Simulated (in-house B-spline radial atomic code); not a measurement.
**Ac²⁺: ionisation energy by several methods**

An exercise on one series of results from a longer session: the logs are not shown, and one member is left open.

Program: in-house B-spline radial atomic code version 1. Level of theory: scalar-relativistic (X2C), several functionals, spin-polarised; spherical all-electron atom at the radial basis limit. These are calculated values, not measurements, unless marked.

## Starting point

* element: actinium (Z = 89)
* charge: +2
* electrons: 87
* configuration: [Rn] 7s1
* nucleus: Fermi, rms radius 5.670 fm

Outer shells as boxes (Hund's rule):

[Rn] 7s1
```
[Rn] core
7s [↑ ]
```

Where spins are not typed, each open shell is filled with up spins first.

The first run:

Input settings:

```ini
Z = 89
electrons = 87.0
configuration = [Rn] 7s1
hamiltonian = x2c
method = b88,lyp
spin_polarised = True
nucleus = fermi
rms_radius = 5.669742287528599
mass_number = 227
atomic_mass = 227.027750594
speed_of_light = 137.035999084
```

Among the steps run: BLYP; M06-L; BP86; Hartree-Fock; M06-2X; AM05.

One table of the session follows, with a row left open; its other results are not shown here.

| method | ΔSCF (eV) |
| --- | --- |
| BLYP | 17.703 |
| BP86 | 17.721 |
| AM05 | 17.581 |
| M06-L | 16.653 |
| M06-2X | ? |
| Hartree-Fock | 16.603 |

**Question.** Estimate the row for M06-2X.

**Answer.** ΔSCF (eV): 17.431. In the column «ΔSCF (eV)» it lies between M06-L (16.653) and AM05 (17.581).

Timing: 6 timed runs behind this took 0.5 to 6 s of wall time each (median 0.62 s), on one thread (processor not recorded).
